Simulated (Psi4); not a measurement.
# GaF (SMILES [F][Ga]) at SCAN/cc-pV5Z (density fitting with def2-universal-jkfit, sweep point 4), part 2 of 2

Psi4 1.11. Earlier steps stand in the parts before.

### 3 The doublet cation

The input, job.inp:

```
memory 1.6 GB

molecule system {
  1 2
  F      0.00000000     0.00000000     0.01190527
  Ga     0.00000000     0.00000000     3.38799548
  units bohr
  symmetry c1
}

set globals {
  basis                cc-pV5Z
  reference            uks
  puream               true
  scf_type             df
  dft_radial_points    99
  dft_spherical_points 590
  maxiter              100
  df_basis_scf         def2-universal-jkfit
}

E, wfn = energy("scan", return_wfn=True)
```

Launch:

```sh
$ psi4 -i job.inp -o job.out -n 1
```

job.out:

```text
Psi4 1.11 release

   => Loading Basis Set <=

    Name: CC-PV5Z
    Role: ORBITAL
    Keyword: BASIS

         ---------------------------------------------------------
                                   SCF
                              UKS Reference
                        1 Threads,   1525 MiB Core
         ---------------------------------------------------------

  ==> Geometry <==

    Molecular point group: c1
    Full point group: C_inf_v

    Geometry (in Bohr), charge = 1, multiplicity = 2:

       Center              X                  Y                   Z               Mass
    ------------   -----------------  -----------------  -----------------  -----------------
         F            0.000000000000     0.000000000000    -2.646592690008    18.998403162730
         GA           0.000000000000     0.000000000000     0.729497519992    68.925573500000

  Running in c1 symmetry.

  Rotational constants: A = ************  B =      0.35463  C =      0.35463 [cm^-1]
  Rotational constants: A = ************  B =  10631.55238  C =  10631.55238 [MHz]
  Nuclear repulsion =   82.639971874448236

  Charge       = 1
  Multiplicity = 2
  Electrons    = 39
  Nalpha       = 20
  Nbeta        = 19

  ==> Algorithm <==

  SCF Algorithm Type is DF.
  DIIS enabled.
  MOM disabled.
  Fractional occupation disabled.
  Guess Type is SAD.
  Energy threshold   = 1.00e-06
  Density threshold  = 1.00e-06
  Integral threshold = 1.00e-12

  ==> Primary Basis <==

  Basis Set: CC-PV5Z
    Blend: CC-PV5Z
    Number of shells: 47
    Number of basis functions: 195
    Number of Cartesian functions: 266
    Spherical Harmonics?: true
    Max angular momentum: 5

  ==> DFT Potential <==

   => LibXC <=

    Version 7.1.2

   => Composite Functional: SCAN <=

    Deriv               =              1
    GGA                 =           TRUE
    Meta                =           TRUE

    Exchange Hybrid     =          FALSE
    MP2 Hybrid          =          FALSE

   => Exchange Functionals <=

    1.0000   XC_MGGA_X_SCAN

   => Correlation Functionals <=

    1.0000   XC_MGGA_C_SCAN

   => LibXC Density Thresholds  <==

    XC_MGGA_C_SCAN:  1.00E-15
    XC_MGGA_X_SCAN:  1.00E-15

   => Molecular Quadrature <=

    Radial Scheme          =       TREUTLER
    Pruning Scheme         =           NONE
    Nuclear Scheme         =       TREUTLER

    Blocking Scheme        =         OCTREE
    BS radius alpha        =              1
    Pruning alpha          =              1
    Radial Points          =             99
    Spherical Points       =            590
    Total Points           =         113016
    Total Blocks           =            942
    Max Points             =            256
    Max Functions          =            195
    Weights Tolerance      =       1.00E-15

   => Loading Basis Set <=

    Name: DEF2-UNIVERSAL-JKFIT
    Role: JKFIT
    Keyword: DF_BASIS_SCF

  ==> Integral Setup <==

  DFHelper Memory: AOs need 0.108 GiB; user supplied 0.108 GiB.
  SCF_SUBTYPE=INCORE selected. In-core MEM_DF algorithm will be used.
  Using in-core AOs.

  ==> MemDFJK: Density-Fitted J/K Matrices <==

    J tasked:                   Yes
    K tasked:                    No
    wK tasked:                   No
    Memory [MiB]:               110
    Algorithm:                 Core
    Schwarz Cutoff:           1E-12
    Mask sparsity (%):       0.0000
    Fitting Condition:        1E-10

   => Auxiliary Basis Set <=

  Basis Set: DEF2-UNIVERSAL-JKFIT
    Blend: DEF2-UNIVERSAL-JKFIT
    Number of shells: 85
    Number of basis functions: 343
    Number of Cartesian functions: 464
    Spherical Harmonics?: true
    Max angular momentum: 5

  Cached 50.0% of DFT collocation blocks in 0.645 [GiB].

  Minimum eigenvalue in the overlap matrix is 1.1520615597E-04.
  Reciprocal condition number of the overlap matrix is 2.2128665607E-05.
    Using symmetric orthogonalization.

  ==> Pre-Iterations <==

  SCF Guess: Superposition of Atomic Densities via on-the-fly atomic UHF (no occupation information).

   -------------------------
    Irrep   Nso     Nmo
   -------------------------
     A        195     195
   -------------------------
    Total     195     195
   -------------------------

  ==> Iterations <==

                           Total Energy        Delta E     RMS |[F,P]|

   @DF-UKS iter SAD: -2021.50808748164218   -2.02151e+03   0.00000e+00
   @DF-UKS iter   1: -2022.18272703932121   -6.74640e-01   2.09201e-02 ADIIS/DIIS
   @DF-UKS iter   2: -1979.08671345270568    4.30960e+01   5.87402e-02 ADIIS/DIIS
   @DF-UKS iter   3: -2024.08019404885954   -4.49935e+01   9.29328e-03 ADIIS/DIIS
   @DF-UKS iter   4: -2023.81955848542975    2.60636e-01   6.69229e-03 ADIIS/DIIS
   @DF-UKS iter   5: -2024.50419619235845   -6.84638e-01   1.99612e-03 ADIIS/DIIS
   @DF-UKS iter   6: -2024.57188900213669   -6.76928e-02   5.11920e-04 ADIIS/DIIS
   @DF-UKS iter   7: -2024.57458265874175   -2.69366e-03   1.12888e-04 ADIIS/DIIS
   @DF-UKS iter   8: -2024.57470891720209   -1.26258e-04   6.15099e-05 DIIS
   @DF-UKS iter   9: -2024.57477322889508   -6.43117e-05   9.05456e-06 DIIS
   @DF-UKS iter  10: -2024.57477493882266   -1.70993e-06   5.07648e-06 DIIS
   @DF-UKS iter  11: -2024.57477538319722   -4.44375e-07   1.36501e-06 DIIS
   @DF-UKS iter  12: -2024.57477541248136   -2.92841e-08   1.84719e-07 DIIS
  Energy and wave function converged.

  ==> Post-Iterations <==

   Electrons on quadrature grid:
      Nalpha   =   20.0000002982 ; deviation = 2.982e-07
      Nbeta    =   19.0000002900 ; deviation = 2.900e-07
      Ntotal   =   39.0000005882 ; deviation = 5.882e-07

   @Spin Contamination Metric:   5.643466682E-03
   @S^2 Expected:                7.500000000E-01
   @S^2 Observed:                7.556434667E-01
   @S   Expected:                5.000000000E-01
   @S   Observed:                5.000000000E-01

    Orbital Energies [Eh]
    ---------------------

    Alpha Occupied:

       1A   -372.422753     2A    -46.102752     3A    -40.817273
       4A    -40.817273     5A    -40.814129     6A    -24.736143
       7A     -5.796765     8A     -4.060362     9A     -4.060362
      10A     -4.051480    11A     -1.378849    12A     -1.104886
      13A     -1.104885    14A     -1.099145    15A     -1.099145
      16A     -1.094589    17A     -0.716624    18A     -0.619624
      19A     -0.619624    20A     -0.588887

    Alpha Virtual:

      21A     -0.350452    22A     -0.350452    23A     -0.237327
      24A     -0.078608    25A     -0.044305    26A     -0.044305
      27A     -0.033791    28A     -0.033790    29A     -0.016374
      30A      0.006074    31A      0.006074    32A      0.050817
      33A      0.205527    34A      0.222472    35A      0.222551
      36A      0.224073    37A      0.249745    38A      0.249745
      39A      0.262720    40A      0.262720    41A      0.283386
      42A      0.283386    43A      0.316013    44A      0.316103
      45A      0.320460    46A      0.332406    47A      0.332406
      48A      0.397401    49A      0.404957    50A      0.404957
      51A      0.500854    52A      0.837019    53A      0.837390
      54A      0.853614    55A      0.915020    56A      0.915205
      57A      0.925286    58A      0.925286    59A      0.931513
      60A      0.931513    61A      0.981915    62A      0.981915
      63A      1.008801    64A      1.008804    65A      1.017541
      66A      1.124517    67A      1.124517    68A      1.125478
      69A      1.244413    70A      1.246366    71A      1.246366
      72A      1.272757    73A      1.273185    74A      1.311224
      75A      1.311696    76A      1.450201    77A      1.470098
      78A      1.470098    79A      1.699476    80A      1.699476
      81A      1.699981    82A      1.977059    83A      2.019326
      84A      2.019326    85A      2.304551    86A      2.304551
      87A      2.328258    88A      2.328401    89A      2.329844
      90A      2.329844    91A      2.359134    92A      2.460822
      93A      2.460822    94A      2.510343    95A      2.510638
      96A      2.598630    97A      2.598779    98A      2.612893
      99A      2.612893   100A      2.766845   101A      2.810487
     102A      2.810487   103A      2.942116   104A      2.942116
     105A      2.967102   106A      2.967346   107A      2.972665
     108A      2.973136   109A      3.001493   110A      3.035645
     111A      3.035645   112A      3.180088   113A      3.180088
     114A      3.192794   115A      3.271473   116A      3.430695
     117A      3.431580   118A      3.597809   119A      3.597810
     120A      3.764168   121A      3.764337   122A      3.785100
     123A      3.832480   124A      3.832639   125A      3.971647
     126A      3.971647   127A      4.163053   128A      4.607038
     129A      4.607038   130A      5.473280   131A      5.632695
     132A      5.632695   133A      6.432441   134A      7.231005
     135A      7.231044   136A      7.275327   137A      7.275327
     138A      7.365052   139A      7.365052   140A      7.414014
     141A      7.435645   142A      7.435896   143A      7.669423
     144A      7.669423   145A      8.188857   146A      8.908258
     147A      8.908258   148A      9.186661   149A      9.186819
     150A      9.555142   151A      9.611103   152A      9.611103
     153A     10.120904   154A     10.120974   155A     10.478201
     156A     10.478201   157A     10.507999   158A     10.919675
     159A     13.161041   160A     18.047823   161A     18.048049
     162A     18.051206   163A     18.051206   164A     18.053998
     165A     18.053999   166A     18.067034   167A     18.067744
     168A     18.069330   169A     18.092989   170A     18.092989
     171A     18.394868   172A     18.394868   173A     19.085793
     174A     23.371848   175A     23.372739   176A     23.375285
     177A     23.375285   178A     23.436470   179A     23.437035
     180A     23.530682   181A     23.530682   182A     23.590033
     183A     24.757129   184A     24.757129   185A     24.934256
     186A     24.934899   187A     25.218553   188A     25.218553
     189A     25.384311   190A     28.045991   191A     28.046209
     192A     28.270113   193A     28.270113   194A     28.402281
     195A     76.064004

    Beta Occupied:

       1A   -372.421919     2A    -46.103573     3A    -40.817530
       4A    -40.817530     5A    -40.812671     6A    -24.728685
       7A     -5.795637     8A     -4.058077     9A     -4.058077
      10A     -4.050618    11A     -1.354713    12A     -1.098831
      13A     -1.098831    14A     -1.094080    15A     -1.094080
      16A     -1.087200    17A     -0.675271    18A     -0.610599
      19A     -0.610599

    Beta Virtual:

      20A     -0.504712    21A     -0.308956    22A     -0.308956
      23A     -0.215710    24A     -0.123758    25A     -0.078228
      26A     -0.078228    27A     -0.063046    28A     -0.063044
      29A     -0.049724    30A     -0.043597    31A     -0.043597
      32A     -0.010432    33A      0.174983    34A      0.175022
      35A      0.179074    36A      0.196769    37A      0.196769
      38A      0.208501    39A      0.215525    40A      0.215525
      41A      0.249663    42A      0.249663    43A      0.255587
      44A      0.258110    45A      0.258133    46A      0.264719
      47A      0.264719    48A      0.349491    49A      0.369449
      50A      0.369449    51A      0.430737    52A      0.796395
      53A      0.796558    54A      0.833750    55A      0.859051
      56A      0.859084    57A      0.868505    58A      0.868505
      59A      0.869194    60A      0.869194    61A      0.918257
      62A      0.918257    63A      0.931742    64A      0.931817
      65A      0.962909    66A      1.053583    67A      1.053583
      68A      1.073042    69A      1.201592    70A      1.204604
      71A      1.204604    72A      1.223748    73A      1.223759
      74A      1.276982    75A      1.277046    76A      1.447467
      77A      1.461039    78A      1.461040    79A      1.654059
      80A      1.671306    81A      1.671306    82A      1.940935
      83A      1.984977    84A      1.984977    85A      2.249881
      86A      2.249881    87A      2.272013    88A      2.272013
      89A      2.275510    90A      2.275543    91A      2.320694
      92A      2.393497    93A      2.393497    94A      2.479143
      95A      2.479214    96A      2.514888    97A      2.514909
      98A      2.517350    99A      2.517350   100A      2.732816
     101A      2.776134   102A      2.776134   103A      2.898607
     104A      2.898607   105A      2.902518   106A      2.902758
     107A      2.906203   108A      2.906208   109A      2.963027
     110A      2.994702   111A      2.994702   112A      3.067789
     113A      3.067789   114A      3.114384   115A      3.282233
     116A      3.416466   117A      3.417314   118A      3.569396
     119A      3.569396   120A      3.739381   121A      3.739582
     122A      3.766246   123A      3.803745   124A      3.804350
     125A      3.978704   126A      3.978704   127A      4.199548
     128A      4.583779   129A      4.583779   130A      5.430632
     131A      5.635749   132A      5.635749   133A      6.463561
     134A      7.213974   135A      7.214111   136A      7.285923
     137A      7.285923   138A      7.349425   139A      7.349425
     140A      7.428974   141A      7.462330   142A      7.462542
     143A      7.702265   144A      7.702266   145A      8.173619
     146A      8.893827   147A      8.893828   148A      9.212022
     149A      9.212521   150A      9.582956   151A      9.654319
     152A      9.654320   153A     10.119096   154A     10.119427
     155A     10.525783   156A     10.525783   157A     10.575818
     158A     10.937606   159A     13.172083   160A     18.037572
     161A     18.037572   162A     18.073844   163A     18.074456
     164A     18.105436   165A     18.105436   166A     18.129432
     167A     18.129605   168A     18.146955   169A     18.146955
     170A     18.166558   171A     18.402932   172A     18.402933
     173A     19.127877   174A     23.342132   175A     23.343147
     176A     23.387827   177A     23.387827   178A     23.468241
     179A     23.469738   180A     23.572078   181A     23.572079
     182A     23.630924   183A     24.740492   184A     24.740492
     185A     24.955153   186A     24.955911   187A     25.262071
     188A     25.262071   189A     25.415249   190A     28.059393
     191A     28.059780   192A     28.291512   193A     28.291512
     194A     28.408855   195A     76.060821

    Final Occupation by Irrep:
              A
    DOCC [    19 ]
    SOCC [     1 ]
    NA   [    20 ]
    NB   [    19 ]

  @DF-UKS Final Energy: -2024.57477541248136

   => Energetics <=

    Nuclear Repulsion Energy =             82.6399718744482357
    One-Electron Energy =               -2976.0737216937295671
    Two-Electron Energy =                 954.2477835295719615
    DFT Exchange-Correlation Energy =     -85.3888091227720736
    Empirical Dispersion Energy =           0.0000000000000000
    VV10 Nonlocal Energy =                  0.0000000000000000
    Total Energy =                      -2024.5747754124813582

  UHF NO Occupations:
  HONO-2 :   18  A 1.9997408
  HONO-1 :   19  A 1.9979684
  HONO-0 :   20  A 1.0000000
  LUNO+0 :   21  A 0.0020316
  LUNO+1 :   22  A 0.0002592
  LUNO+2 :   23  A 0.0002592
  LUNO+3 :   24  A 0.0000845

Computation Completed

Properties will be evaluated at   0.000000,   0.000000,   0.000000 [a0]

Properties computed using the SCF density matrix

 Multipole Moments:

 ------------------------------------------------------------------------------------
     Multipole            Electronic (a.u.)      Nuclear  (a.u.)        Total (a.u.)
 ------------------------------------------------------------------------------------

 L = 1.  Multiply by 2.5417464519 to convert [e a0] to [Debye]
 Dipole X            :          0.0000000            0.0000000            0.0000000
 Dipole Y            :          0.0000000            0.0000000            0.0000000
 Dipole Z            :          2.6550126           -1.2049111            1.4501015
 Magnitude           :                                                    1.4501015

 ------------------------------------------------------------------------------------

	total time  =         73 seconds =       1.22 minutes

    Psi4 run time: 0:01:13.38
```

It took 75 s on 1 thread of Intel Xeon at 2.70GHz, shared host; peak memory 1.9 GiB.

### 4 Outcome

This closing draws on all 2 parts.

At SCAN/cc-pV5Z (density fitting with def2-universal-jkfit, sweep point 4):

| quantity | value |
| --- | --- |
| singlet GaF: total energy | -2024.95961 Eh |
| singlet GaF: dipole moment | 2.15 D |
| singlet GaF: HOMO energy | -7.09 eV |
| singlet GaF: LUMO energy | -2.00 eV |
| singlet GaF: HOMO–LUMO gap | 5.10 eV |
| doublet cation: total energy | -2024.57478 Eh |
| doublet cation: HOMO energy (highest over α and β) | -16.02 eV |
| doublet cation: LUMO energy (lowest over α and β) | -13.73 eV |
| doublet cation: ⟨S²⟩ | 0.756 |
| vertical ionisation energy (to the doublet cation) | 10.472 eV |

In words: Removing an electron at fixed nuclei costs 10.47 eV (241 kcal/mol). The negative HOMO energy of the first species, 7.09 eV, lies 3.38 eV below that difference.
